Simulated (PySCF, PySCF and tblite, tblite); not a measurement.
# C₅H₁₃BO₂Si: conformers and averaged spectra, part 3 of 4

PySCF and tblite. Atoms count from 0. The steps go on from the part before.

## (8) Single-point energy, conformer 2: B3LYP/def2-SVP

What the job is given:

```
{"job": {"xc": "B3LYP", "basis": "def2-SVP", "kind": "sp"}, "charge": 0, "multiplicity": 1}
O     -2.641900    -0.378849     0.710459
B     -1.742258     0.582326     0.357730
O     -1.811974     1.758365     1.015190
C     -0.678917     0.408971    -0.841464
C      0.541323     1.331298    -0.701583
C      1.343577     1.081737     0.574776
Si     1.916138    -0.722097     0.666669
C      0.383283    -1.707700     0.129936
C     -0.262329    -1.050430    -1.089272
H     -2.585473    -1.206137     0.235451
H     -2.502704     1.790833     1.678672
H     -1.202529     0.736907    -1.752022
H      0.186598     2.364409    -0.704209
H      1.192583     1.197876    -1.570707
H      2.187832     1.771814     0.607172
H      0.710771     1.320726     1.429917
H      2.343728    -1.104189     2.018320
H      3.014158    -0.967894    -0.282390
H     -0.336858    -1.738925     0.949129
H      0.632582    -2.743120    -0.107475
H      0.444012    -1.079701    -1.924079
H     -1.142054    -1.626833    -1.401068
```

Standard output:

```text
coarse grid: 18376 points
cycle   1  E = -662.6105089645  dE =  9.945e-01  |g| = 9.990e-01  |ddm| = 4.759e+00
cycle   2  E = -662.4021507126  dE =  2.084e-01  |g| = 1.436e+00  |ddm| = 2.384e+00
cycle   3  E = -662.8152618718  dE = -4.131e-01  |g| = 8.337e-02  |ddm| = 1.500e+00
cycle   4  E = -662.8164393911  dE = -1.178e-03  |g| = 4.239e-02  |ddm| = 1.248e-01
cycle   5  E = -662.8168416970  dE = -4.023e-04  |g| = 1.170e-02  |ddm| = 5.191e-02
cycle   6  E = -662.8168736404  dE = -3.194e-05  |g| = 2.483e-03  |ddm| = 1.663e-02
cycle   7  E = -662.8168748773  dE = -1.237e-06  |g| = 9.005e-04  |ddm| = 3.140e-03
final grid: 171432 points
cycle   8  E = -662.9336321887  dE = -7.734e-05  |g| = 6.541e-03  |ddm| = 5.042e-02
cycle   9  E = -662.9336219243  dE =  1.026e-05  |g| = 9.087e-03  |ddm| = 1.680e-02
cycle  10  E = -662.9336436619  dE = -2.174e-05  |g| = 6.669e-04  |ddm| = 1.005e-02
cycle  11  E = -662.9336437413  dE = -7.935e-08  |g| = 3.075e-04  |ddm| = 1.024e-03
cycle  12  E = -662.9336437574  dE = -1.613e-08  |g| = 8.549e-05  |ddm| = 3.168e-04
cycle  13  E = -662.9336437589  dE = -1.463e-09  |g| = 2.215e-05  |ddm| = 1.078e-04
cycle  14  E = -662.9336437590  dE = -9.572e-11  |g| = 5.817e-06  |ddm| = 2.396e-05
converged SCF energy = -662.9336437590
```

It took 19 s on 1 thread of Arm Neoverse V1, shared host.

This run: HOMO -7.39 eV, LUMO 0.76 eV; dipole 1.46 D.

## (9) Shieldings, conformer 3: B97-2/6-31G*

What the job is given:

```
{"job": {"xc": "B97-2", "basis": "6-31G*", "kind": "nmr", "pop": false}, "charge": 0, "multiplicity": 1}
O      2.988666     0.082792     0.648371
B      2.169801     0.551470    -0.323239
O      2.572109     1.457570    -1.249928
C      0.653606     0.025632    -0.400567
C      0.354494    -1.040403     0.660776
C     -0.955350    -1.785718     0.410729
Si    -2.408451    -0.568548     0.338942
C     -1.745238     0.854102    -0.727166
C     -0.319131     1.214967    -0.315389
H      3.885265     0.421300     0.671416
H      3.476716     1.770237    -1.197741
H      0.510586    -0.432327    -1.387182
H      0.325234    -0.560619     1.641305
H      1.183475    -1.752181     0.679928
H     -0.876168    -2.332982    -0.530773
H     -1.099374    -2.533725     1.191534
H     -2.742500    -0.086162     1.687655
H     -3.600235    -1.180907    -0.264128
H     -2.376829     1.740230    -0.648896
H     -1.744368     0.566200    -1.780169
H      0.056301     2.011870    -0.962526
H     -0.319017     1.596585     0.708833
```

Standard output:

```text
coarse grid: 18376 points
cycle   1  E = -663.0028543976  dE =  1.044e+00  |g| = 9.665e-01  |ddm| = 4.112e+00
cycle   2  E = -662.8761048891  dE =  1.267e-01  |g| = 1.258e+00  |ddm| = 1.787e+00
cycle   3  E = -663.1973310698  dE = -3.212e-01  |g| = 6.312e-02  |ddm| = 1.038e+00
cycle   4  E = -663.1981070262  dE = -7.760e-04  |g| = 2.472e-02  |ddm| = 8.039e-02
cycle   5  E = -663.1982480792  dE = -1.411e-04  |g| = 7.375e-03  |ddm| = 3.173e-02
cycle   6  E = -663.1982614535  dE = -1.337e-05  |g| = 1.662e-03  |ddm| = 9.213e-03
cycle   7  E = -663.1982620953  dE = -6.419e-07  |g| = 3.495e-04  |ddm| = 1.785e-03
final grid: 171432 points
cycle   8  E = -663.1146959588  dE = -6.249e-05  |g| = 4.942e-03  |ddm| = 3.071e-02
cycle   9  E = -663.1146928278  dE =  3.131e-06  |g| = 6.389e-03  |ddm| = 1.044e-02
cycle  10  E = -663.1147019306  dE = -9.103e-06  |g| = 5.429e-04  |ddm| = 5.584e-03
cycle  11  E = -663.1147019945  dE = -6.390e-08  |g| = 1.544e-04  |ddm| = 6.940e-04
cycle  12  E = -663.1147019989  dE = -4.349e-09  |g| = 7.151e-05  |ddm| = 1.802e-04
cycle  13  E = -663.1147019998  dE = -9.652e-10  |g| = 1.652e-05  |ddm| = 6.271e-05
converged SCF energy = -663.1147019998

GIAO shielding tensors (ppm)
atom      isotropic    diamagn.    paramagn.     s11        s22        s33       span
  0 O      229.767     385.456    -155.688    155.021    262.991    271.290    116.270
  1 B       88.495     199.812    -111.317     71.798     89.892    103.794     31.996
  2 O      232.849     384.584    -151.735    154.585    267.759    276.204    121.619
  3 C      166.217     245.640     -79.423    159.236    166.568    172.848     13.612
  4 C      166.368     245.282     -78.914    161.823    163.681    173.598     11.775
  5 C      184.056     245.901     -61.845    167.521    189.205    195.441     27.920
  6 Si     444.599     881.712    -437.113    427.560    438.938    467.298     39.738
  7 C      183.289     245.733     -62.444    166.291    188.280    195.295     29.004
  8 C      165.443     245.346     -79.903    157.336    162.930    176.064     18.728
  9 H       29.746      27.346       2.400     24.624     24.882     39.731     15.107
 10 H       29.770      27.059       2.710     24.592     24.933     39.784     15.191
 11 H       31.525      32.897      -1.372     28.985     30.792     34.798      5.812
 12 H       30.913      32.603      -1.690     27.000     30.772     34.967      7.967
 13 H       30.009      31.786      -1.777     23.237     31.150     35.641     12.404
 14 H       31.823      30.528       1.295     28.148     29.822     37.498      9.351
 15 H       31.583      29.273       2.310     26.563     29.090     39.095     12.532
 16 H       28.228      30.317      -2.089     25.299     25.828     33.557      8.258
 17 H       28.252      29.228      -0.976     25.109     25.604     34.042      8.933
 18 H       31.557      29.239       2.318     26.587     29.009     39.075     12.488
 19 H       31.703      30.516       1.187     27.950     29.879     37.280      9.331
 20 H       29.936      31.661      -1.725     23.286     30.875     35.645     12.360
 21 H       31.019      32.444      -1.425     27.357     30.642     35.057      7.700
```

Wall time 26 s (1 thread of Arm Neoverse V1, shared host).

This run: HOMO -7.00 eV, LUMO 1.61 eV; dipole 3.66 D.

## (10) Single-point energy, conformer 3: B3LYP/def2-SVP

The job, as its differences from that of step 9:

```diff
@@ -1,2 +1,2 @@
-{"job": {"xc": "B97-2", "basis": "6-31G*", "kind": "nmr", "pop": false}, "charge": 0, "multiplicity": 1}
+{"job": {"xc": "B3LYP", "basis": "def2-SVP", "kind": "sp"}, "charge": 0, "multiplicity": 1}
 O      2.988666     0.082792     0.648371
```

Standard output:

```text
coarse grid: 18376 points
cycle   1  E = -662.5982343146  dE =  9.974e-01  |g| = 1.013e+00  |ddm| = 4.751e+00
cycle   2  E = -662.3976946597  dE =  2.005e-01  |g| = 1.430e+00  |ddm| = 2.290e+00
cycle   3  E = -662.8106139619  dE = -4.129e-01  |g| = 7.146e-02  |ddm| = 1.392e+00
cycle   4  E = -662.8115581990  dE = -9.442e-04  |g| = 3.037e-02  |ddm| = 1.099e-01
cycle   5  E = -662.8117641872  dE = -2.060e-04  |g| = 9.724e-03  |ddm| = 4.349e-02
cycle   6  E = -662.8117877396  dE = -2.355e-05  |g| = 2.164e-03  |ddm| = 1.355e-02
cycle   7  E = -662.8117888391  dE = -1.100e-06  |g| = 4.831e-04  |ddm| = 2.802e-03
final grid: 171432 points
cycle   8  E = -662.9284767304  dE = -6.949e-05  |g| = 6.001e-03  |ddm| = 4.414e-02
cycle   9  E = -662.9284690297  dE =  7.701e-06  |g| = 8.103e-03  |ddm| = 1.555e-02
cycle  10  E = -662.9284863742  dE = -1.734e-05  |g| = 5.156e-04  |ddm| = 9.120e-03
cycle  11  E = -662.9284864291  dE = -5.488e-08  |g| = 2.425e-04  |ddm| = 8.756e-04
cycle  12  E = -662.9284864390  dE = -9.917e-09  |g| = 8.417e-05  |ddm| = 2.444e-04
cycle  13  E = -662.9284864403  dE = -1.344e-09  |g| = 2.015e-05  |ddm| = 9.102e-05
cycle  14  E = -662.9284864404  dE = -8.185e-11  |g| = 4.318e-06  |ddm| = 2.179e-05
converged SCF energy = -662.9284864404
```

Run time: 17 s. Hardware: 1 thread of Arm Neoverse V1, shared host.

This run: HOMO -7.15 eV, LUMO 0.55 eV; dipole 3.65 D.

## (11) Shieldings, conformer 4: B97-2/6-31G*

What the job is given:

```
{"job": {"xc": "B97-2", "basis": "6-31G*", "kind": "nmr", "pop": false}, "charge": 0, "multiplicity": 1}
O     -2.712151     0.706589     0.849362
B     -2.232763     0.070122    -0.246519
O     -3.030791    -0.430254    -1.220673
C     -0.643704    -0.110062    -0.393111
C      0.056981     1.255737    -0.322595
C      1.532310     1.198556    -0.714336
Si     2.467680    -0.020088     0.397863
C      1.309971    -1.520816     0.474291
C     -0.134723    -1.074332     0.691592
H     -3.663189     0.799720     0.924813
H     -3.978280    -0.324397    -1.116198
H     -0.422807    -0.555764    -1.368600
H     -0.044772     1.645795     0.692058
H     -0.465725     1.949086    -0.988803
H      1.607668     0.889629    -1.758763
H      1.958509     2.201066    -0.656117
H      2.661425     0.550607     1.739240
H      3.775687    -0.376910    -0.168847
H      1.597078    -2.206883     1.272496
H      1.366876    -2.087678    -0.456979
H     -0.784702    -1.954935     0.705704
H     -0.230987    -0.585402     1.663272
```

Standard output:

```text
coarse grid: 18376 points
cycle   1  E = -663.0034430835  dE =  1.041e+00  |g| = 9.678e-01  |ddm| = 4.108e+00
cycle   2  E = -662.8757080489  dE =  1.277e-01  |g| = 1.261e+00  |ddm| = 1.801e+00
cycle   3  E = -663.1983325527  dE = -3.226e-01  |g| = 6.301e-02  |ddm| = 1.047e+00
cycle   4  E = -663.1991174892  dE = -7.849e-04  |g| = 2.434e-02  |ddm| = 8.201e-02
cycle   5  E = -663.1992555197  dE = -1.380e-04  |g| = 7.017e-03  |ddm| = 3.136e-02
cycle   6  E = -663.1992676678  dE = -1.215e-05  |g| = 1.615e-03  |ddm| = 8.892e-03
cycle   7  E = -663.1992682872  dE = -6.194e-07  |g| = 2.927e-04  |ddm| = 1.755e-03
final grid: 171432 points
cycle   8  E = -663.1148728084  dE = -6.187e-05  |g| = 4.735e-03  |ddm| = 3.114e-02
cycle   9  E = -663.1148701136  dE =  2.695e-06  |g| = 6.043e-03  |ddm| = 1.001e-02
cycle  10  E = -663.1148784529  dE = -8.339e-06  |g| = 5.212e-04  |ddm| = 5.412e-03
cycle  11  E = -663.1148785138  dE = -6.085e-08  |g| = 1.292e-04  |ddm| = 6.837e-04
cycle  12  E = -663.1148785175  dE = -3.735e-09  |g| = 3.369e-05  |ddm| = 1.565e-04
cycle  13  E = -663.1148785177  dE = -2.094e-10  |g| = 1.619e-05  |ddm| = 4.334e-05
converged SCF energy = -663.1148785177

GIAO shielding tensors (ppm)
atom      isotropic    diamagn.    paramagn.     s11        s22        s33       span
  0 O      236.631     385.847    -149.216    159.733    274.049    276.110    116.377
  1 B       89.138     199.615    -110.477     72.864     89.684    104.865     32.001
  2 O      232.235     383.553    -151.317    159.933    263.662    273.112    113.179
  3 C      165.957     246.343     -80.386    160.581    162.231    175.060     14.479
  4 C      166.243     245.503     -79.259    159.198    165.604    173.928     14.729
  5 C      184.387     245.820     -61.433    167.551    190.078    195.531     27.980
  6 Si     444.565     881.743    -437.179    427.064    439.553    467.077     40.012
  7 C      184.251     245.760     -61.509    167.377    189.896    195.482     28.105
  8 C      166.094     245.551     -79.457    158.633    165.140    174.507     15.874
  9 H       29.861      27.383       2.477     24.692     24.909     39.981     15.289
 10 H       29.740      26.754       2.986     24.549     24.895     39.775     15.226
 11 H       31.478      33.520      -2.042     28.764     30.708     34.963      6.199
 12 H       30.726      32.570      -1.844     26.617     30.738     34.822      8.205
 13 H       30.385      31.526      -1.142     24.195     30.993     35.967     11.772
 14 H       31.766      30.534       1.233     27.988     29.813     37.499      9.511
 15 H       31.612      29.232       2.380     26.716     29.021     39.100     12.384
 16 H       28.188      30.318      -2.130     25.394     25.717     33.452      8.058
 17 H       28.247      29.230      -0.983     25.142     25.545     34.053      8.910
 18 H       31.603      29.239       2.364     26.709     29.008     39.092     12.383
 19 H       31.745      30.536       1.208     27.943     29.818     37.473      9.530
 20 H       30.377      31.529      -1.151     24.198     31.003     35.932     11.734
 21 H       30.772      32.562      -1.791     26.728     30.759     34.828      8.100
```

Run time: 25 s. Hardware: 1 thread of Arm Neoverse V1, shared host.

In short: HOMO -7.07 eV, LUMO 1.61 eV; dipole 3.49 D.

## (12) Single-point energy, conformer 4: B3LYP/def2-SVP

The job, as its differences from that of step 11:

```diff
@@ -1,2 +1,2 @@
-{"job": {"xc": "B97-2", "basis": "6-31G*", "kind": "nmr", "pop": false}, "charge": 0, "multiplicity": 1}
+{"job": {"xc": "B3LYP", "basis": "def2-SVP", "kind": "sp"}, "charge": 0, "multiplicity": 1}
 O     -2.712151     0.706589     0.849362
```

Standard output:

```text
coarse grid: 18376 points
cycle   1  E = -662.5996147558  dE =  9.931e-01  |g| = 1.012e+00  |ddm| = 4.751e+00
cycle   2  E = -662.3982505648  dE =  2.014e-01  |g| = 1.431e+00  |ddm| = 2.378e+00
cycle   3  E = -662.8115688486  dE = -4.133e-01  |g| = 7.133e-02  |ddm| = 1.457e+00
cycle   4  E = -662.8125248896  dE = -9.560e-04  |g| = 2.982e-02  |ddm| = 1.117e-01
cycle   5  E = -662.8127252460  dE = -2.004e-04  |g| = 9.340e-03  |ddm| = 4.299e-02
cycle   6  E = -662.8127470939  dE = -2.185e-05  |g| = 2.123e-03  |ddm| = 1.330e-02
cycle   7  E = -662.8127481778  dE = -1.084e-06  |g| = 4.050e-04  |ddm| = 2.765e-03
final grid: 171432 points
cycle   8  E = -662.9289203115  dE = -7.067e-05  |g| = 5.915e-03  |ddm| = 4.359e-02
cycle   9  E = -662.9289128760  dE =  7.436e-06  |g| = 7.958e-03  |ddm| = 1.502e-02
cycle  10  E = -662.9289296661  dE = -1.679e-05  |g| = 4.401e-04  |ddm| = 8.964e-03
cycle  11  E = -662.9289297125  dE = -4.636e-08  |g| = 1.519e-04  |ddm| = 8.308e-04
cycle  12  E = -662.9289297168  dE = -4.326e-09  |g| = 6.408e-05  |ddm| = 2.110e-04
cycle  13  E = -662.9289297177  dE = -8.558e-10  |g| = 1.169e-05  |ddm| = 6.823e-05
converged SCF energy = -662.9289297177
```

Wall time 15 s (1 thread of Arm Neoverse V1, shared host).

In short: HOMO -7.22 eV, LUMO 0.56 eV; dipole 3.47 D.

## (13) Shieldings, conformer 5: B97-2/6-31G*

What the job is given:

```
{"job": {"xc": "B97-2", "basis": "6-31G*", "kind": "nmr", "pop": false}, "charge": 0, "multiplicity": 1}
O      2.038695    -0.147048    -1.703223
B      1.751712    -0.306268    -0.386851
O      2.300943    -1.295242     0.362110
C      0.796526     0.767864     0.330871
C     -0.182772     1.451947    -0.634735
C     -1.140694     0.477470    -1.317335
Si    -2.112899    -0.514751    -0.027078
C     -0.817892    -0.976296     1.277899
C      0.087841     0.216387     1.576986
H      2.650905    -0.769408    -2.098915
H      2.906342    -1.894691    -0.077053
H      1.469924     1.559509     0.690328
H      0.399574     1.975791    -1.396822
H     -0.760633     2.199015    -0.082985
H     -1.804710     1.033966    -1.980728
H     -0.558248    -0.193487    -1.949273
H     -2.737699    -1.708199    -0.616115
H     -3.161029     0.324922     0.576280
H     -0.198277    -1.799542     0.921769
H     -1.283538    -1.314241     2.204874
H     -0.505680     1.015684     2.030209
H      0.851198    -0.084000     2.298937
```

Standard output:

```text
coarse grid: 18376 points
cycle   1  E = -663.0025027746  dE =  1.054e+00  |g| = 9.679e-01  |ddm| = 4.102e+00
cycle   2  E = -662.8675749849  dE =  1.349e-01  |g| = 1.271e+00  |ddm| = 1.821e+00
cycle   3  E = -663.1976196373  dE = -3.300e-01  |g| = 5.507e-02  |ddm| = 1.080e+00
cycle   4  E = -663.1982286490  dE = -6.090e-04  |g| = 2.112e-02  |ddm| = 7.208e-02
cycle   5  E = -663.1983241452  dE = -9.550e-05  |g| = 7.967e-03  |ddm| = 2.775e-02
cycle   6  E = -663.1983399585  dE = -1.581e-05  |g| = 1.230e-03  |ddm| = 9.324e-03
cycle   7  E = -663.1983403179  dE = -3.594e-07  |g| = 3.073e-04  |ddm| = 1.617e-03
final grid: 171432 points
cycle   8  E = -663.1141867433  dE = -6.806e-05  |g| = 4.609e-03  |ddm| = 3.710e-02
cycle   9  E = -663.1141841898  dE =  2.553e-06  |g| = 5.877e-03  |ddm| = 1.008e-02
cycle  10  E = -663.1141921994  dE = -8.010e-06  |g| = 5.293e-04  |ddm| = 5.398e-03
cycle  11  E = -663.1141922629  dE = -6.348e-08  |g| = 1.315e-04  |ddm| = 7.308e-04
cycle  12  E = -663.1141922666  dE = -3.742e-09  |g| = 4.763e-05  |ddm| = 1.780e-04
cycle  13  E = -663.1141922671  dE = -4.643e-10  |g| = 1.700e-05  |ddm| = 5.441e-05
converged SCF energy = -663.1141922671

GIAO shielding tensors (ppm)
atom      isotropic    diamagn.    paramagn.     s11        s22        s33       span
  0 O      228.448     387.236    -158.788    148.464    260.759    276.121    127.657
  1 B       88.643     198.702    -110.059     72.385     88.981    104.562     32.177
  2 O      228.534     387.218    -158.684    148.494    260.936    276.171    127.677
  3 C      168.118     242.632     -74.514    164.813    168.813    170.727      5.915
  4 C      166.647     243.949     -77.302    157.634    166.549    175.757     18.124
  5 C      186.488     247.271     -60.783    171.883    191.494    196.087     24.203
  6 Si     444.933     882.291    -437.358    428.581    437.888    468.330     39.750
  7 C      186.436     247.304     -60.868    171.684    191.560    196.063     24.379
  8 C      166.686     243.984     -77.298    157.626    166.668    175.764     18.138
  9 H       29.547      28.253       1.295     24.463     24.708     39.470     15.007
 10 H       29.548      28.248       1.300     24.470     24.709     39.465     14.995
 11 H       30.984      30.154       0.830     26.975     28.947     37.031     10.056
 12 H       29.946      30.770      -0.824     26.069     27.963     35.807      9.738
 13 H       30.851      31.338      -0.487     27.237     29.228     36.087      8.850
 14 H       31.729      29.728       2.000     26.888     28.761     39.537     12.649
 15 H       31.351      31.469      -0.118     26.671     31.207     36.175      9.504
 16 H       28.319      29.976      -1.657     25.297     25.576     34.084      8.788
 17 H       28.224      30.458      -2.234     25.039     25.855     33.777      8.738
 18 H       31.367      31.496      -0.130     26.692     31.232     36.176      9.485
 19 H       31.733      29.751       1.982     26.893     28.760     39.545     12.652
 20 H       30.853      31.348      -0.496     27.269     29.213     36.076      8.807
 21 H       29.949      30.775      -0.826     26.062     27.962     35.823      9.761
```

Wall time 25 s (1 thread of Arm Neoverse V1, shared host).

This run: HOMO -6.99 eV, LUMO 1.51 eV; dipole 3.46 D.

## (14) Single-point energy, conformer 5: B3LYP/def2-SVP

The job, as its differences from that of step 13:

```diff
@@ -1,2 +1,2 @@
-{"job": {"xc": "B97-2", "basis": "6-31G*", "kind": "nmr", "pop": false}, "charge": 0, "multiplicity": 1}
+{"job": {"xc": "B3LYP", "basis": "def2-SVP", "kind": "sp"}, "charge": 0, "multiplicity": 1}
 O      2.038695    -0.147048    -1.703223
```

Standard output:

```text
coarse grid: 18376 points
cycle   1  E = -662.5993323454  dE =  1.005e+00  |g| = 1.012e+00  |ddm| = 4.764e+00
cycle   2  E = -662.3893873160  dE =  2.099e-01  |g| = 1.443e+00  |ddm| = 2.400e+00
cycle   3  E = -662.8114513678  dE = -4.221e-01  |g| = 6.644e-02  |ddm| = 1.484e+00
cycle   4  E = -662.8123092531  dE = -8.579e-04  |g| = 2.701e-02  |ddm| = 1.063e-01
cycle   5  E = -662.8124622058  dE = -1.530e-04  |g| = 1.052e-02  |ddm| = 3.914e-02
cycle   6  E = -662.8124899236  dE = -2.772e-05  |g| = 1.747e-03  |ddm| = 1.387e-02
cycle   7  E = -662.8124906560  dE = -7.324e-07  |g| = 4.288e-04  |ddm| = 2.688e-03
final grid: 171432 points
cycle   8  E = -662.9287178613  dE = -7.254e-05  |g| = 6.175e-03  |ddm| = 5.019e-02
cycle   9  E = -662.9287097910  dE =  8.070e-06  |g| = 8.324e-03  |ddm| = 1.559e-02
cycle  10  E = -662.9287279815  dE = -1.819e-05  |g| = 5.160e-04  |ddm| = 9.185e-03
cycle  11  E = -662.9287280457  dE = -6.417e-08  |g| = 1.737e-04  |ddm| = 9.928e-04
cycle  12  E = -662.9287280504  dE = -4.786e-09  |g| = 8.828e-05  |ddm| = 2.218e-04
cycle  13  E = -662.9287280519  dE = -1.440e-09  |g| = 1.711e-05  |ddm| = 8.585e-05
cycle  14  E = -662.9287280519  dE = -6.207e-11  |g| = 4.942e-06  |ddm| = 2.157e-05
converged SCF energy = -662.9287280519
```

Run time: 18 s. Hardware: 1 thread of Arm Neoverse V1, shared host.

Key values: HOMO -7.14 eV, LUMO 0.48 eV; dipole 3.43 D.

(Continued in part 4 of 4.)
